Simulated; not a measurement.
# Zn4Se3S: lattice vibrations and screening, part 2 of 3

This session takes Zn4Se3S and sets out to relax the cell, relax to small forces and stress and get the zone-centre modes.

DFT PBEsol, scalar-relativistic, plane waves, PAW.

## (3) The relaxation

Input file input.yaml:

```yaml
crystal:
  lattice:
    - [5.6017, 0.0, 0.0]
    - [0.0, -5.6017, 0.0]
    - [0.0, 0.0, -5.6017]
  atoms:
    - { symbol: Zn, position: [0.0, 0.5, 0.5] }
    - { symbol: Zn, position: [0.5, 0.0, 0.5] }
    - { symbol: Zn, position: [0.5, 0.5, 0.0] }
    - { symbol: Zn, position: [0.0, 0.0, 0.0] }
    - { symbol: S, position: [0.25, 0.25, 0.25] }
    - { symbol: Se, position: [0.75, 0.75, 0.25] }
    - { symbol: Se, position: [0.75, 0.25, 0.75] }
    - { symbol: Se, position: [0.25, 0.75, 0.75] }
basis:
  ecutwfc: 420
kpoints:
  mp_grid: { grid: [6, 6, 6] }
hamiltonian:
  xc: pbesol
scf:
  occupations: { method: gaussian, width: 0.02 }
output:
  forces: true
  stress: true
  eigenvalues: true
relax:
  adjacent_minimum: "off"
  f_tol: 0.005
  max_steps: 80
  cell: { stress_tol: 0.05 }
```

Started as:

```bash
$ dft run input.yaml --threads 2 --pin off --max-ram 5120MiB --backend cpu --events-out ev --progress --plain --runs-dir out
```

The log of the run:

```text
Warning: RAYON_NUM_THREADS=2 ignored (pool sized by the plan → 2); use --threads N
Engine: dft, x86_64-unknown-linux-gnu
Pseudopotentials: kind: paw
Pseudopotential: Zn, paw, valence charge 12, recommended cutoff 420 eV (normal), Zn.paw
Pseudopotential: S, paw, valence charge 6, recommended cutoff 420 eV (normal), S.paw
Pseudopotential: Se, paw, valence charge 16, recommended cutoff 420 eV (normal), Se.paw
Functional definition: PBEsol
  exchange = pbesol_x
  correlation = pbesol_c
Crystal: 8 atoms, lattice volume = 175.776 Å³
Basis set: ecut = 420 eV, 3407 PW (Γ), exchange–correlation on 80×80×80 points (8 copies of the dense FFT grid, shifted against one another)
Bands: 62, of which v1, the nominal top of the filled ones, is band 51 counted from 1 (50 counted from 0)
Symmetry: 24 space group operations
Space group: P-43m (ITA 215), of the structure as read, at distance tolerance 5.6e-5 Å
k-points: 20 of 216 (time reversal used)
Non-local potential: Zn, projectors of the file, l = 0: 2, l = 1: 2, l = 2: 3, l = 3: 1
Non-local potential: S, projectors of the file, l = 0: 2, l = 1: 2, l = 2: 2
Non-local potential: Se, projectors of the file, l = 0: 2, l = 1: 2, l = 2: 3, l = 3: 1
PAW form: soft (Blöchl's): semilocal exchange-correlation on the pseudo side does not see the compensation charge
PAW frozen core: Zn, regenerated for the run's functional, and the local potential with it (the file was generated under x = pbe(κ = 0.804, μ = 0.2195149727645171), c = pbe(β = 0.06672455060314922))
PAW frozen core: S, regenerated for the run's functional, and the local potential with it (the file was generated under x = pbe(κ = 0.804, μ = 0.2195149727645171), c = pbe(β = 0.06672455060314922))
PAW frozen core: Se, regenerated for the run's functional, and the local potential with it (the file was generated under x = pbe(κ = 0.804, μ = 0.2195149727645171), c = pbe(β = 0.06672455060314922))
PAW one-centre angular grid: Zn, 590 points (default); XC on 64 Gauss nodes
PAW one-centre angular grid: S, 110 points (default); XC on 64 Gauss nodes
PAW one-centre angular grid: Se, 590 points (default); XC on 64 Gauss nodes
Initial density: superposition of atomic densities (neutral atoms: chi_scale 0, normalization atom), corrected by the library's trained network
Initial wavefunctions: pseudopotential atomic-orbital guess
Functional: x = pbesol(κ = 0.804, μ = 0.12345679012345678), c = pbesol(β = 0.046)
SCF iter   1: F=—  HF=-30286.675239 eV  |F-HF|=—  |Δ(HF+E_count)|=         —  Δρ=4.44e-3  dr2=3.92e-2  ethr=1.77e-3  ⟨swp⟩=7.2  Hψ=5336  notcnv=0  defer=1
preconditioner: auto → Resta (q_TF=auto, 2.492 Å⁻¹)  ε∞=5.7  [insulator: Δε(μ)=1.327 eV  Ē_g=10.916 eV  σ=0.020 eV  W_gap=1.00  n_scr=32 (ndim 8)  ℏωp=23.8 eV  f_vac=0.097  D(μ)=0.00/eV (n_scr^D=0)  ε∞_Penn≈5.7]
SCF iter   2: F=—  HF=-30286.663925 eV  |F-HF|=—  |Δ(HF+E_count)|=   1.13e-2  Δρ=1.54e-3  dr2=7.92e-3  ethr=3.84e-5  ⟨swp⟩=2.0  Hψ=2201  notcnv=0  defer=102
SCF iter   3: F=—  HF=-30286.662544 eV  |F-HF|=—  |Δ(HF+E_count)|=   1.38e-3  Δρ=1.22e-3  dr2=2.14e-3  ethr=7.76e-6  ⟨swp⟩=2.0  Hψ=1919  notcnv=0  defer=102
SCF iter   4: F=—  HF=-30286.661995 eV  |F-HF|=—  |Δ(HF+E_count)|=   5.49e-4  Δρ=3.75e-4  dr2=3.08e-4  ethr=2.10e-6  ⟨swp⟩=2.0  Hψ=1749  notcnv=0  defer=102
SCF iter   5: F=—  HF=-30286.662118 eV  |F-HF|=—  |Δ(HF+E_count)|=   1.23e-4  Δρ=1.19e-4  dr2=3.27e-5  ethr=3.02e-7  ⟨swp⟩=2.0  Hψ=1858  notcnv=0  defer=102
SCF iter   6: F=—  HF=-30286.662146 eV  |F-HF|=—  |Δ(HF+E_count)|=   2.88e-5  Δρ=3.93e-5  dr2=2.96e-6  ethr=3.21e-8  ⟨swp⟩=2.0  Hψ=1837  notcnv=0  defer=102
SCF iter   7: F=—  HF=-30286.662150 eV  |F-HF|=—  |Δ(HF+E_count)|=   3.28e-6  Δρ=9.69e-6  dr2=1.61e-7  ethr=2.91e-9  ⟨swp⟩=2.0  Hψ=2158  notcnv=0  defer=102
SCF iter   8: F=-30286.662150 eV  HF=-30286.662150 eV  |F-HF|=3.55e-9  |Δ(HF+E_count)|=   3.01e-7  Δρ=3.56e-6  dr2=1.73e-8  ethr=9.80e-11  ⟨swp⟩=10.4  Hψ=6080  notcnv=0
SCF 1 converged in 8 iterations: F = -30286.662150 eV  dr2 = 1.73e-8
relax step   1: F+E_penalty+E_count = -30286.66215007 eV  Δ(F+E_penalty+E_count) = +0.000e0 eV  max|allowed force component| = 3.192e-1 eV/Å  Δτ_max = 0.0000 Å  P = -1.131 GPa  Ω = 175.776 Å³  (8 SCF iters, dr2 threshold 1.00e-7 eV, accepted)
Crystal: 8 atoms, lattice volume = 173.515 Å³
Initial density: handed on by an earlier stage of this run
Initial wavefunctions: those handed on with the density
iter 1 solved again at ethr=1.10e-5 eV; its pass at ethr=3.10e-3 eV (dr2=1.12e-2 eV) is discarded
SCF iter   1: F=—  HF=-30286.744790 eV  |F-HF|=—  |Δ(HF+E_count)|=         —  Δρ=3.99e-3  dr2=1.16e-2  ethr=1.10e-5  ⟨swp⟩=2.5  Hψ=5716  notcnv=0
preconditioner: auto → Resta (q_TF=auto, 2.497 Å⁻¹)  ε∞=5.7  [insulator: Δε(μ)=1.390 eV  Ē_g=11.009 eV  σ=0.020 eV  W_gap=1.00  n_scr=32 (ndim 8)  ℏωp=23.9 eV  f_vac=0.078  D(μ)=0.00/eV (n_scr^D=0)  ε∞_Penn≈5.7]
SCF iter   2: F=—  HF=-30286.740480 eV  |F-HF|=—  |Δ(HF+E_count)|=   4.31e-3  Δρ=1.96e-3  dr2=3.03e-3  ethr=1.10e-5  ⟨swp⟩=2.1  Hψ=1951  notcnv=0
SCF iter   3: F=—  HF=-30286.739494 eV  |F-HF|=—  |Δ(HF+E_count)|=   9.85e-4  Δρ=4.18e-4  dr2=4.00e-4  ethr=2.97e-6  ⟨swp⟩=2.0  Hψ=2099  notcnv=0
SCF iter   4: F=—  HF=-30286.739417 eV  |F-HF|=—  |Δ(HF+E_count)|=   7.76e-5  Δρ=2.63e-4  dr2=1.65e-4  ethr=3.92e-7  ⟨swp⟩=2.0  Hψ=1880  notcnv=0
SCF iter   5: F=—  HF=-30286.739389 eV  |F-HF|=—  |Δ(HF+E_count)|=   2.74e-5  Δρ=1.14e-4  dr2=3.46e-5  ethr=1.62e-7  ⟨swp⟩=2.0  Hψ=1852  notcnv=0
SCF iter   6: F=—  HF=-30286.739387 eV  |F-HF|=—  |Δ(HF+E_count)|=   2.68e-6  Δρ=2.97e-5  dr2=3.01e-6  ethr=3.39e-8  ⟨swp⟩=2.0  Hψ=1917  notcnv=0
SCF iter   7: F=-30286.739387 eV  HF=-30286.739387 eV  |F-HF|=4.35e-8  |Δ(HF+E_count)|=   4.63e-7  Δρ=8.74e-6  dr2=2.52e-7  ethr=7.84e-10  ⟨swp⟩=6.6  Hψ=5467  notcnv=0
SCF 2 converged in 7 iterations: F = -30286.739387 eV  dr2 = 2.52e-7
relax step   2: F+E_penalty+E_count = -30286.73938719 eV  Δ(F+E_penalty+E_count) = -7.724e-2 eV  max|allowed force component| = 1.219e-1 eV/Å  Δτ_max = 0.0423 Å  P = -0.454 GPa  Ω = 173.515 Å³  energy of the carried Pulay correction = +7.341e-4 eV  (7 SCF iters, dr2 threshold 8.00e-7 eV, accepted)
Crystal: 8 atoms, lattice volume = 172.060 Å³
iter 1 solved again at ethr=4.18e-6 eV; its pass at ethr=3.10e-3 eV (dr2=4.26e-3 eV) is discarded
SCF iter   1: F=—  HF=-30286.753422 eV  |F-HF|=—  |Δ(HF+E_count)|=         —  Δρ=2.46e-3  dr2=4.24e-3  ethr=4.18e-6  ⟨swp⟩=2.1  Hψ=5466  notcnv=0
preconditioner: auto → Resta (q_TF=auto, 2.501 Å⁻¹)  ε∞=5.7  [insulator: Δε(μ)=1.397 eV  Ē_g=11.036 eV  σ=0.020 eV  W_gap=1.00  n_scr=32 (ndim 8)  ℏωp=24.0 eV  f_vac=0.078  D(μ)=0.00/eV (n_scr^D=0)  ε∞_Penn≈5.7]
SCF iter   2: F=—  HF=-30286.751846 eV  |F-HF|=—  |Δ(HF+E_count)|=   1.58e-3  Δρ=1.21e-3  dr2=1.12e-3  ethr=4.16e-6  ⟨swp⟩=2.6  Hψ=1797  notcnv=0
SCF iter   3: F=—  HF=-30286.751458 eV  |F-HF|=—  |Δ(HF+E_count)|=   3.88e-4  Δρ=1.43e-4  dr2=9.47e-5  ethr=1.10e-6  ⟨swp⟩=2.0  Hψ=2062  notcnv=0
SCF iter   4: F=—  HF=-30286.751515 eV  |F-HF|=—  |Δ(HF+E_count)|=   5.66e-5  Δρ=2.23e-4  dr2=5.49e-5  ethr=9.28e-8  ⟨swp⟩=2.0  Hψ=1880  notcnv=0
SCF iter   5: F=—  HF=-30286.751485 eV  |F-HF|=—  |Δ(HF+E_count)|=   2.93e-5  Δρ=4.26e-5  dr2=3.43e-6  ethr=5.39e-8  ⟨swp⟩=2.0  Hψ=1880  notcnv=0
SCF iter   6: F=-30286.751486 eV  HF=-30286.751486 eV  |F-HF|=7.79e-8  |Δ(HF+E_count)|=   3.86e-7  Δρ=1.26e-5  dr2=4.30e-7  ethr=7.84e-10  ⟨swp⟩=6.3  Hψ=5412  notcnv=0
SCF 3 converged in 6 iterations: F = -30286.751486 eV  dr2 = 4.30e-7
relax step   3: F+E_penalty+E_count = -30286.75148561 eV  Δ(F+E_penalty+E_count) = -1.210e-2 eV  max|allowed force component| = 1.478e-2 eV/Å  Δτ_max = 0.0260 Å  P = +0.061 GPa  Ω = 172.060 Å³  energy of the carried Pulay correction = +1.212e-3 eV  (6 SCF iters, dr2 threshold 8.00e-7 eV, accepted)
Crystal: 8 atoms, lattice volume = 172.228 Å³
iter 1 solved again at ethr=4.57e-8 eV; its pass at ethr=3.10e-3 eV (dr2=4.66e-5 eV) is discarded
SCF iter   1: F=—  HF=-30286.751573 eV  |F-HF|=—  |Δ(HF+E_count)|=         —  Δρ=2.63e-4  dr2=4.58e-5  ethr=4.57e-8  ⟨swp⟩=2.2  Hψ=5104  notcnv=0
preconditioner: auto → Resta (q_TF=auto, 2.500 Å⁻¹)  ε∞=5.7  [insulator: Δε(μ)=1.394 eV  Ē_g=11.028 eV  σ=0.020 eV  W_gap=1.00  n_scr=32 (ndim 8)  ℏωp=24.0 eV  f_vac=0.079  D(μ)=0.00/eV (n_scr^D=0)  ε∞_Penn≈5.7]
SCF iter   2: F=—  HF=-30286.751596 eV  |F-HF|=—  |Δ(HF+E_count)|=   2.30e-5  Δρ=1.29e-4  dr2=1.17e-5  ethr=4.49e-8  ⟨swp⟩=2.4  Hψ=1712  notcnv=0
SCF iter   3: F=—  HF=-30286.751599 eV  |F-HF|=—  |Δ(HF+E_count)|=   3.21e-6  Δρ=1.43e-5  dr2=7.64e-7  ethr=1.15e-8  ⟨swp⟩=2.0  Hψ=1716  notcnv=0
SCF iter   4: F=—  HF=-30286.751599 eV  |F-HF|=—  |Δ(HF+E_count)|=   5.98e-8  Δρ=1.23e-5  dr2=2.00e-7  ethr=7.49e-10  ⟨swp⟩=2.0  Hψ=2245  notcnv=0
SCF iter   5: F=—  HF=-30286.751599 eV  |F-HF|=—  |Δ(HF+E_count)|=   1.14e-7  Δρ=4.16e-6  dr2=2.94e-8  ethr=1.96e-10  ⟨swp⟩=2.0  Hψ=2260  notcnv=0
SCF iter   6: F=-30286.751599 eV  HF=-30286.751599 eV  |F-HF|=2.47e-10  |Δ(HF+E_count)|=   1.62e-9  Δρ=1.52e-6  dr2=5.07e-9  ethr=1.34e-11  ⟨swp⟩=4.5  Hψ=4505  notcnv=0
SCF 4 converged in 6 iterations: F = -30286.751599 eV  dr2 = 5.07e-9
relax step   4: F+E_penalty+E_count = -30286.75159934 eV  Δ(F+E_penalty+E_count) = -1.137e-4 eV  max|allowed force component| = 5.293e-4 eV/Å  Δτ_max = 0.0028 Å  P = -0.002 GPa  Ω = 172.228 Å³  energy of the carried Pulay correction = +1.156e-3 eV  (6 SCF iters, dr2 threshold 1.37e-8 eV, accepted)
Initial wavefunctions: pseudopotential atomic-orbital guess (no wavefunctions were taken with the density)
iter 1 solved again at ethr=4.76e-8 eV; its pass at ethr=3.10e-3 eV (dr2=4.86e-5 eV) is discarded
SCF iter   1: F=—  HF=-30286.750351 eV  |F-HF|=—  |Δ(HF+E_count)|=         —  Δρ=2.82e-5  dr2=3.66e-7  ethr=4.76e-8  ⟨swp⟩=3.3  Hψ=9068  notcnv=0
preconditioner: auto → Resta (q_TF=auto, 2.500 Å⁻¹)  ε∞=5.7  [insulator: Δε(μ)=1.394 eV  Ē_g=11.028 eV  σ=0.020 eV  W_gap=1.00  n_scr=32 (ndim 8)  ℏωp=24.0 eV  f_vac=0.077  D(μ)=0.00/eV (n_scr^D=0)  ε∞_Penn≈5.7]
SCF iter   2: F=—  HF=-30286.750397 eV  |F-HF|=—  |Δ(HF+E_count)|=   4.63e-5  Δρ=4.05e-5  dr2=1.39e-6  ethr=3.59e-10  ⟨swp⟩=2.1  Hψ=2262  notcnv=0
SCF iter   3: F=—  HF=-30286.750397 eV  |F-HF|=—  |Δ(HF+E_count)|=   5.92e-8  Δρ=7.23e-6  dr2=3.51e-8  ethr=3.59e-10  ⟨swp⟩=2.0  Hψ=1880  notcnv=0
SCF iter   4: F=—  HF=-30286.750397 eV  |F-HF|=—  |Δ(HF+E_count)|=   1.04e-7  Δρ=1.32e-6  dr2=2.18e-9  ethr=3.44e-11  ⟨swp⟩=2.0  Hψ=1960  notcnv=0
SCF iter   5: F=—  HF=-30286.750397 eV  |F-HF|=—  |Δ(HF+E_count)|=   4.51e-9  Δρ=8.97e-7  dr2=6.20e-10  ethr=2.14e-12  ⟨swp⟩=2.0  Hψ=2260  notcnv=0
SCF iter   6: F=-30286.750397 eV  HF=-30286.750397 eV  |F-HF|=5.09e-11  |Δ(HF+E_count)|=   1.75e-9  Δρ=2.05e-7  dr2=6.55e-11  ethr=1.00e-12  ⟨swp⟩=3.8  Hψ=5616  notcnv=0
SCF 5 converged in 6 iterations: F = -30286.750397 eV  dr2 = 6.55e-11
relax step   5: F+E_penalty+E_count = -30286.75039679 eV  Δ(F+E_penalty+E_count) = +1.203e-3 eV  max|allowed force component| = 4.847e-4 eV/Å  Δτ_max = 0.0000 Å  P = -0.002 GPa  Ω = 172.228 Å³  stress off target by 1.85e-3 GPa  SCF on the basis re-selected at this cell (its energy is not comparable with the rows above)  (6 SCF iters)
basis re-selected at this cell: Δ(F+E_penalty+E_count) = +1.203e-3 eV, ΔP = +0.001 GPa vs the last step (what re-selecting the basis moved, of the pressure what is left beyond the Pulay correction that the steps carried, after the strain that the cell walked since its last selection, with what the two solves' SCF thresholds leave and, on support functions, any second-order correction that the steps lacked; it is no measure of the basis error at this ecutwfc). This SCF's stress stands 1.85e-3 GPa from its target on what of the cell is left free (relax.cell.stress_tol is 5.00e-2 GPa) and its largest allowed force component is 4.85e-4 eV/Å (relax.f_tol is 5.00e-3 eV/Å): within both
SCF converged after 6 iterations
Free energy (F): -30286.750397 eV
Harris-Foulkes:  -30286.750397 eV  (|F-HF|=5.09e-11)
Internal energy: -30286.750397 eV  (E = F + TS)
E sigma→0 (E₀):  -30286.750397 eV
Fermi energy:    7.439423 eV
--- Per-component energies (eV) ---
  E_band       = -1134.063930
  E_kinetic    = 989.808078
  E_local      = -15356.015591  (includes V_loc(G=0)·N_el)
  E_nonlocal   = 711.545278
  E_hartree    = 7024.394242
  E_xc         = -949.620690
  E_vxc        = -592.813878  (∫ρ·V_xc dr)
  E_paw        = -13351.111341  (= ΣΔE_a)
  E_vpaw       = -935.373532  (= ΣTr[D̂ρ^β])
  E_aug_tail   = -0.003169  (compensation charges beyond the density's cutoff)
  E_ewald      = -9362.023924
  E_core_change = 6.276720  (= ΣΔE_core)
  E_smearing   = -0.000000  (= −TS)
  E_closure    = 0.000000  (closes the sum)
  Σ components = -30286.750397   (vs F -30286.750397, Δ=0.00e0)
--- Forces (eV/Å), atoms counted from 1 ---
  atom   1  Zn     0.00048466     0.00048466     0.00048466
  atom   2  Zn    -0.00048466    -0.00048466     0.00048466
  atom   3  Zn    -0.00048466     0.00048466    -0.00048466
  atom   4  Zn     0.00048466    -0.00048466    -0.00048466
  atom   5  S      0.00000000    -0.00000000    -0.00000000
  atom   6  Se    -0.00000000    -0.00000000    -0.00000000
  atom   7  Se     0.00000000    -0.00000000    -0.00000000
  atom   8  Se     0.00000000    -0.00000000    -0.00000000
  max |Σ_I F_I| component: 4.33e-17 eV/Å
--- Stress (GPa, compression-positive) ---
       -0.001846      -0.000000      -0.000000
       -0.000000      -0.001846      -0.000000
        0.000000      -0.000000      -0.001846
  P = ⅓ Tr σ = -0.0018 GPa (-0.018 kbar)
--- Band table (eV; the first three rows and the last of 20) ---
  k-point 0: bands = ["-40.1308", "-40.1308", "-40.1308", "-40.1255", "-40.1255", "-40.1252", "-40.1193", "-40.1193", "-40.1193", "-40.1187", "-40.1187", "-40.1187", "-40.1108", "-40.1106", "-40.1106", "-6.6680", "-5.5369", "-5.4870", "-5.4870", "0.0978", "0.0978", "0.0978", "0.1490", "0.1490", "0.1490", "0.4094", "0.4094", "0.4094", "0.4269", "0.4269", "0.4269", "0.5475", "0.5475", "0.6060", "0.6060", "0.6060", "0.7273", "0.7273", "0.7716", "1.8857", "1.8857", "1.8857", "4.3036", "4.3036", "4.3036", "4.5410", "4.5410", "4.5410", "6.7423", "6.7423", "6.7423", "8.1362", "9.4914", "9.4914", "9.8690", "10.2297", "10.2297", "10.2297", "12.6027", "12.6027", "12.6027", "16.9551"]
  k-point 1: bands = ["-40.1308", "-40.1308", "-40.1308", "-40.1255", "-40.1255", "-40.1253", "-40.1193", "-40.1193", "-40.1193", "-40.1187", "-40.1187", "-40.1187", "-40.1108", "-40.1106", "-40.1106", "-6.6018", "-5.6025", "-5.5131", "-5.4855", "0.0919", "0.1211", "0.1211", "0.1414", "0.1698", "0.1698", "0.3910", "0.3910", "0.3915", "0.4124", "0.4284", "0.4284", "0.5410", "0.5514", "0.5966", "0.5966", "0.6022", "0.6452", "0.7694", "0.7949", "1.8936", "1.8936", "2.2028", "4.1753", "4.2249", "4.2249", "4.3771", "4.5856", "4.5856", "5.9979", "6.5320", "6.5320", "8.9274", "9.6808", "9.9483", "10.1964", "10.3947", "10.6314", "10.6314", "12.2109", "12.9199", "12.9199", "16.4204"]
  k-point 2: bands = ["-40.1308", "-40.1308", "-40.1308", "-40.1255", "-40.1255", "-40.1253", "-40.1193", "-40.1192", "-40.1192", "-40.1189", "-40.1189", "-40.1187", "-40.1108", "-40.1106", "-40.1106", "-6.4141", "-5.8385", "-5.5151", "-5.4825", "0.0788", "0.1233", "0.1722", "0.1722", "0.2200", "0.2200", "0.3315", "0.3315", "0.3637", "0.3890", "0.4563", "0.4563", "0.5221", "0.5480", "0.5615", "0.5656", "0.5656", "0.5921", "0.8489", "0.8605", "1.9124", "1.9124", "2.9159", "3.9392", "3.9633", "3.9633", "4.0834", "4.8934", "4.8934", "4.9189", "6.0353", "6.0353", "10.0052", "10.1404", "10.6524", "11.0992", "11.2628", "11.4657", "11.6207", "11.6207", "13.7446", "13.7446", "14.8878"]
  k-point 19: bands = ["-40.1309", "-40.1307", "-40.1307", "-40.1254", "-40.1254", "-40.1254", "-40.1191", "-40.1191", "-40.1191", "-40.1189", "-40.1189", "-40.1189", "-40.1107", "-40.1107", "-40.1107", "-5.8308", "-5.7877", "-5.7877", "-5.7877", "0.1916", "0.1916", "0.1916", "0.2371", "0.2371", "0.2371", "0.2563", "0.2563", "0.5688", "0.5688", "0.5688", "0.5696", "0.5696", "0.5727", "0.5727", "0.5727", "0.7124", "0.7124", "0.7124", "0.7581", "1.2242", "1.2242", "1.2242", "1.4876", "5.5192", "5.5192", "5.5192", "5.9462", "5.9462", "5.9462", "6.0649", "6.0649", "9.2007", "9.4380", "9.4380", "9.4380", "12.9136", "12.9136", "13.1941", "13.1941", "13.1941", "13.2672", "13.2672"]
--- Relaxed structure (4 steps of the walk, 4 accepted, 1 SCFs on fresh bases) ---
  F+E_penalty+E_count = -30286.75039679 eV   max|allowed force component| = 4.847e-4 eV/Å   (the final SCF, on the basis selected at the relaxed cell)
  cell:  # Å, volume = 172.2280 Å³
    - [5.563754323628486, 9.950638046000717e-34, -4.237045877651919e-33]
    - [-8.666684749742561e-34, -5.563754323628486, -8.987673073807098e-34]
    - [3.980255218400287e-33, -6.4197664812907865e-34, -5.563754323628486]
  atoms:
    - { symbol: Zn, position: [0.006747665013876234, 0.4932523349861237, 0.4932523349861237] }
    - { symbol: Zn, position: [0.4932523349861237, 0.006747665013876234, 0.4932523349861237] }
    - { symbol: Zn, position: [0.4932523349861237, 0.4932523349861237, 0.006747665013876234] }
    - { symbol: Zn, position: [0.006747665013876234, 0.006747665013876234, 0.006747665013876234] }
    - { symbol: S, position: [0.24999999999999997, 0.24999999999999997, 0.24999999999999997] }
    - { symbol: Se, position: [0.7499999999999999, 0.7499999999999999, 0.24999999999999997] }
    - { symbol: Se, position: [0.7499999999999999, 0.24999999999999997, 0.7499999999999999] }
    - { symbol: Se, position: [0.24999999999999997, 0.7499999999999999, 0.7499999999999999] }
```

Wall time 3.2 min (2 threads of Intel Xeon at 2.50GHz (Skylake/Cascade Lake), shared host); peak memory 0.56 GiB.

Step by step:

```csv
step,energy from step 1 (eV/cell),largest force component (eV/Å),pressure (GPa),volume (Å³)
1,0.0000,0.3192,-1.13,175.78
2,-0.0772,0.1219,-0.45,173.52
3,-0.0893,0.0148,0.06,172.06
4,-0.0894,0.0005,0.00,172.23
5,-0.0882,0.0005,0.00,172.23
```

Step 1 is the start. Step 5 repeats the geometry before it on a plane-wave basis chosen anew for that cell, so its energy need not be comparable with the rows above.

|  | before | after | change |
| --- | --- | --- | --- |
| a (Å) | 5.602 | 5.564 | -0.7 % |
| b (Å) | 5.602 | 5.564 | -0.7 % |
| c (Å) | 5.602 | 5.564 | -0.7 % |
| volume (Å³/atom) | 21.97 | 21.53 | -2.0 % |
| shortest distance (Å) | 2.426 | 2.344 | -3.4 % |
| space group (0.01 Å) | P-43m | P-43m | same |

Forces and stress were held to the start's 24 operations: a distortion of lower symmetry was not tested.

(Continued in part 3 of 3.)
